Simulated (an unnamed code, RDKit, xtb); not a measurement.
# Isomers of C4H6FNO, a sample narrowed down, part 2 of 2

Which of a sample of isomers of C4H6FNO is the most stable in the gas at 298.15 K, and what are its properties? The sample is small against all isomers, and the most stable one of this formula need not be in it.

xtb, the unnamed code and PySCF; isolated molecules. Earlier steps stand in the parts before.

## (7) Are they minima? Harmonic frequencies

The lowest few in one piece go on as finalists (c486a, c005a drop out). In this search the thermal terms come from GFN2-xTB at its own nearest minimum. The first, c274a:

start.xyz reads:

```xyz
13
c274a
C     -1.212935     0.270475     0.112634
C      0.210117     0.827882    -0.024777
C      0.952356     0.293846     1.194556
C     -0.154764     0.052400     2.235558
F      1.538884    -0.923807     0.875691
N     -1.331134    -0.146893     1.414145
O     -2.074568     0.229865    -0.736697
H      0.154544     1.929415    -0.017669
H      0.676959     0.516322    -0.968941
H      1.747774     0.956105     1.570727
H     -0.254944     0.921159     2.914532
H      0.093781    -0.831822     2.843493
H     -2.212589    -0.505199     1.763139
```

The run is started by

```console
$ xtb start.xyz --gfn 2 --ohess tight
```

Log, shortened:

```text
* xtb version 6.7.1
[...]
          :  # basis functions                  34          :
[...]
          :  # electrons                        40          :
[...]
          :  Hamiltonian                  GFN2-xTB          :
[...]
          :  net charge                          0          :
          :  unpaired electrons                  0          :
[...]
   *** convergence criteria satisfied after 11 iterations ***
[...]
   *** GEOMETRY OPTIMIZATION CONVERGED AFTER 15 ITERATIONS ***
[...]
   *** convergence criteria satisfied after 3 iterations ***
[...]
         ::                     SUMMARY                     ::
         :::::::::::::::::::::::::::::::::::::::::::::::::::::
         :: total energy             -23.366105989161 Eh    ::
         :: gradient norm              0.000102022940 Eh/a0 ::
         :: HOMO-LUMO gap              5.249018353719 eV    ::
         ::.................................................::
         :: SCC energy               -23.589639455743 Eh    ::
         :: -> isotropic ES            0.051678556681 Eh    ::
         :: -> anisotropic ES          0.002323446339 Eh    ::
         :: -> anisotropic XC          0.000663454951 Eh    ::
         :: -> dispersion             -0.007704114890 Eh    ::
         :: repulsion energy           0.223533466582 Eh    ::
         :: add. restraining           0.000000000000 Eh    ::
         :: total charge               0.000000000000 e     ::
         :::::::::::::::::::::::::::::::::::::::::::::::::::::
[...]
        20        2.0000           -0.4061735             -11.0525 (HOMO)
        21                         -0.2132755              -5.8035 (LUMO)
[...]
molecular dipole:
                 x           y           z       tot (Debye)
 q only:        0.392       0.457       1.266
   full:        0.432       0.525       1.526       4.248
molecular quadrupole (traceless):
[...]
          | TOTAL ENERGY              -23.366105989162 Eh   |
          | TOTAL ENTHALPY            -23.259443130089 Eh   |
          | TOTAL FREE ENERGY         -23.297297816351 Eh   |
          | GRADIENT NORM               0.000102032267 Eh/α |
[...]
```

## (8) Thermal terms of the finalists

As xtb prints them, at 298.15 K, with its own treatment of low modes:

```csv
label,SMILES,spin,lowest mode (cm⁻¹),zero-point (kcal/mol),G − E (kcal/mol)
c274a,O=C1C[C@H](F)CN1,singlet,60,62.4,43.2
c708a,C/C(F)=C/C(N)=O,singlet,27,60.4,40.1
c148a,C/C(=C\F)C(N)=O,singlet,46,60.5,40.4
```

## (9) Last filter: a higher level

Single points at CCSD(T)/def2-SVP + MP2/def2-TZVPP - MP2/def2-SVP on the refined geometries decide the order.

c274a, CCSD(T)/def2-SVP:

input.yaml reads:

```yaml
crystal:
  periodic: [false, false, false]
  atoms:
    - {symbol: C, position_ang: [-1.212935, 0.270475, 0.112634]}
    - {symbol: C, position_ang: [0.210117, 0.827882, -0.024777]}
    - {symbol: C, position_ang: [0.952356, 0.293846, 1.194556]}
    - {symbol: C, position_ang: [-0.154764, 0.052400, 2.235558]}
    - {symbol: F, position_ang: [1.538884, -0.923807, 0.875691]}
    - {symbol: N, position_ang: [-1.331134, -0.146893, 1.414145]}
    - {symbol: O, position_ang: [-2.074568, 0.229865, -0.736697]}
    - {symbol: H, position_ang: [0.154544, 1.929415, -0.017669]}
    - {symbol: H, position_ang: [0.676959, 0.516322, -0.968941]}
    - {symbol: H, position_ang: [1.747774, 0.956105, 1.570727]}
    - {symbol: H, position_ang: [-0.254944, 0.921159, 2.914532]}
    - {symbol: H, position_ang: [0.093781, -0.831822, 2.843493]}
    - {symbol: H, position_ang: [-2.212589, -0.505199, 1.763139]}
basis:
  gaussian: {orbitals: def2-SVP}
correlation: {method: ccsd_t, frozen_orbitals: {F: 1, C: 1, "N": 1, H: 0, O: 1}}
```

The run is started by

```console
$ dft run input.yaml --threads 2 --pin off --max-ram 4350MiB --events-out events.jsonl --progress --plain --runs-dir runs
```

Log, shortened:

```text
Warning: RAYON_NUM_THREADS=2 ignored (pool sized by the plan → 2); use --threads N
Functional definition: HF
  name "HF"
[...]
1293 factors; integrals over basis functions are off by at most 1.4e-3 eV
[...]
mean field -10433.87854781 eV, -383.4379642950 hartree, gradient 7.9e-7 eV, S^2 0.000000; 0 other end points of the search recorded, 0 dependent functions left out
7 core orbitals not correlated: weight in the atoms' cores, before any rotation towards them, 1.000 or more for the frozen orbitals, at most 0.000 for the correlated occupied ones
reference -10433.87854781 eV, -383.4379642950 hartree; 20, 20 occupied and 101, 101 virtual orbitals, 1293 factors
second order -28.85966465 eV of doubles, -0.00000000 eV of singles
cycle   1  -29.17056825 eV  change   -3.1e-1 eV  update   1.3e-1
[...]
cycle   9  -30.07461433 eV  change   -1.8e-5 eV  update   3.6e-5
perturbative correction -0.93263234 eV, -0.0342736064 hartree
Total energy: -10464.88579448 eV, -384.5774595927 hartree
```

Wall time 35 s (2 threads of Arm Neoverse V2, shared host); peak memory 0.95 GiB.

## (10) c274a at MP2/def2-TZVPP

input.yaml, as its differences from that of step 9:

```diff
@@ -17,3 +17,4 @@
 basis:
-  gaussian: {orbitals: def2-SVP}
-correlation: {method: ccsd_t, frozen_orbitals: {F: 1, C: 1, "N": 1, H: 0, O: 1}}
+  gaussian: {orbitals: def2-TZVPP}
+total_charge: 0
+correlation: {method: mp2, frozen_orbitals: {F: 1, C: 1, "N": 1, H: 0, O: 1}}
```

The run is started by

```console
$ dft run input.yaml --threads 2 --pin off --max-ram 4350MiB --events-out events.jsonl --progress --plain --runs-dir runs
```

Log:

```text
Warning: RAYON_NUM_THREADS=2 ignored (pool sized by the plan → 2); use --threads N
[... 2 set-up lines as earlier in the session ...]
  exchange = exact_x
  correlation = 0
1853 factors; integrals over basis functions are off by at most 1.0e-3 eV
mean field evaluation 1: about -10440.7065 eV, gradient 4.7e1 eV
mean field evaluation 2: about -10441.0529 eV, gradient 4.8e1 eV
mean field evaluation 4: about -10446.0182 eV, gradient 6.2e0 eV
mean field evaluation 8: about -10446.1368 eV, gradient 5.4e-1 eV
mean field evaluation 16: about -10446.1389 eV, gradient 5.9e-6 eV
mean field -10446.13887649 eV, -383.8885230638 hartree, gradient 5.9e-6 eV, S^2 0.000000; 0 other end points of the search recorded, 0 dependent functions left out
7 core orbitals not correlated: weight in the atoms' cores, before any rotation towards them, 1.000 or more for the frozen orbitals, at most 0.000 for the correlated occupied ones
reference -10446.13887649 eV, -383.8885230638 hartree; 20, 20 occupied and 274, 274 virtual orbitals, 1853 factors
second order -36.21787932 eV of doubles, -0.00000000 eV of singles
Total energy: -10482.35675581 eV, -385.2195055795 hartree
```

Run time: 11 s. Hardware: 2 threads of Arm Neoverse V2, shared host; peak memory 0.97 GiB.

## (11) c708a at CCSD(T)/def2-SVP

input.yaml reads:

```yaml
crystal:
  periodic: [false, false, false]
  atoms:
    - symbol: C
      position_ang: [-1.513404, 0.170245, 2.777602]
    - symbol: C
      position_ang: [-0.465764, 0.326194, 1.731008]
    - symbol: C
      position_ang: [-0.538936, -0.007391, 0.435743]
    - symbol: C
      position_ang: [0.479468, 0.129003, -0.651453]
    - symbol: F
      position_ang: [0.664779, 0.880667, 2.238394]
    - symbol: "N"
      position_ang: [1.689843, 0.667167, -0.323081]
    - symbol: O
      position_ang: [0.210574, -0.237631, -1.784794]
    - symbol: H
      position_ang: [-1.141295, -0.465962, 3.598191]
    - symbol: H
      position_ang: [-2.423527, -0.279238, 2.360336]
    - symbol: H
      position_ang: [-1.764463, 1.150986, 3.215472]
    - symbol: H
      position_ang: [-1.472040, -0.448919, 0.083732]
    - symbol: H
      position_ang: [2.372758, 0.759547, -1.064731]
    - symbol: H
      position_ang: [1.910511, 0.975000, 0.613417]
basis:
  gaussian: {orbitals: def2-SVP}
correlation: {method: ccsd_t, frozen_orbitals: {F: 1, C: 1, "N": 1, H: 0, O: 1}}
```

The run is started by

```console
$ dft run input.yaml --threads 2 --pin off --max-ram 4350MiB --events-out events.jsonl --progress --plain --runs-dir runs
```

Log, shortened:

```text
Warning: RAYON_NUM_THREADS=2 ignored (pool sized by the plan → 2); use --threads N
[... 2 set-up lines as earlier in the session ...]
[...]
1297 factors; integrals over basis functions are off by at most 1.1e-3 eV
[...]
mean field -10433.47692461 eV, -383.4232049148 hartree, gradient 9.5e-6 eV, S^2 0.000000; 0 other end points of the search recorded, 0 dependent functions left out
7 core orbitals not correlated: weight in the atoms' cores, before any rotation towards them, 1.000 or more for the frozen orbitals, at most 0.000 for the correlated occupied ones
reference -10433.47692461 eV, -383.4232049148 hartree; 20, 20 occupied and 101, 101 virtual orbitals, 1297 factors
second order -28.83033792 eV of doubles, -0.00000000 eV of singles
cycle   1  -29.10340295 eV  change   -2.7e-1 eV  update   1.3e-1
[...]
cycle  10  -30.04514102 eV  change   -4.1e-5 eV  update   1.7e-5
perturbative correction -0.96690020 eV, -0.0355329268 hartree
Total energy: -10464.48896583 eV, -384.5628764089 hartree
```

Wall time 38 s (2 threads of Arm Neoverse V2, shared host); peak memory 0.94 GiB.

## (12) The ranking

Energies in kcal/mol from c274a; G adds the thermal terms to the CCSD(T)/def2-SVP + MP2/def2-TZVPP - MP2/def2-SVP energy. The columns left of the relaxed level are at the tight-binding geometries.

```
label            SMILES     spin  GFN2-xTB  HF/STO-3G  r2SCAN-D4/def2-SVP  B3LYP/def2-SVP  HF/def2-SVP  MP2/def2-SVP  CCSD(T)/def2-SVP + MP2/def2-TZVPP - MP2/def2-SVP    G  share at equilibrium     T1
c274a  O=C1C[C@H](F)CN1  singlet       0.0        0.0                 0.0             0.0          0.0           0.0                                               0.0  0.0               100.0 %  0.014
c708a   C/C(F)=C/C(N)=O  singlet      25.5       38.8                 7.2             5.8          9.3           9.9                                               8.3  5.2               < 0.1 %  0.014
c148a   C/C(=C\F)C(N)=O  singlet      26.9       41.3                10.7             9.8         12.6          12.3                                              11.5  8.7               < 0.1 %  0.015
```

Lowest found: c274a, `O=C1C[C@H](F)CN1`, a singlet. Bond lengths: C1–C2 1.534 Å, C2–C3 1.524 Å, C3–C4 1.539 Å, C3–F5 1.389 Å, C1–N6 1.372 Å, C4–N6 1.449 Å, C1–O7 1.211 Å, C2–H8 1.103 Å, C2–H9 1.098 Å, C3–H10 1.101 Å, C4–H11 1.107 Å, C4–H12 1.101 Å, N6–H13 1.013 Å. Some angles: C1–C2–C3 104.6°, C2–C1–N6 106.0°, C2–C1–O7 127.5°, N6–C1–O7 126.4°, C2–C3–C4 104.2°, C2–C3–F5 109.2°, C4–C3–F5 108.8°, C3–C4–N6 102.8°, C1–N6–C4 115.2°, C1–C2–H8 108.4°.

```xyz
13

C    -1.2129    0.2705    0.1126
C     0.2101    0.8279   -0.0248
C     0.9524    0.2938    1.1946
C    -0.1548    0.0524    2.2356
F     1.5389   -0.9238    0.8757
N    -1.3311   -0.1469    1.4141
O    -2.0746    0.2299   -0.7367
H     0.1545    1.9294   -0.0177
H     0.6770    0.5163   -0.9689
H     1.7478    0.9561    1.5707
H    -0.2549    0.9212    2.9145
H     0.0938   -0.8318    2.8435
H    -2.2126   -0.5052    1.7631
```

## (13) Results

What follows sums up all 2 parts.

```
                                 quantity                                                                     value
                   lowest structure found                                                 O=C1C[C@H](F)CN1, singlet
                            next finalist                        C/C(F)=C/C(N)=O, singlet, 5.2 kcal/mol higher in G
share at equilibrium, among the finalists                                                                   100.0 %
                                   funnel  31 starts, 30 minima at GFN2-xTB, 12 screening runs, 5 relaxed, 3 ranked
```

In words: `O=C1C[C@H](F)CN1` comes out lowest. The margin of 5.2 kcal/mol over the next finalist is beyond the usual error of the last level; it says nothing of structures that weren't ranked. GFN2-xTB, HF/STO-3G, r2SCAN-D4/def2-SVP, B3LYP/def2-SVP, HF/def2-SVP and MP2/def2-SVP already put its bonding pattern lowest among the structures in one piece. The search is not exhaustive (a finite list of starts, one conformer a finalist), so a lower isomer can't be ruled out. Only 14 drawn patterns were tried, so whole families of isomers are missing, and the result ranks this sample alone. The lowest isomer need not be the one that is made and kept in a bottle, which depends on barriers.
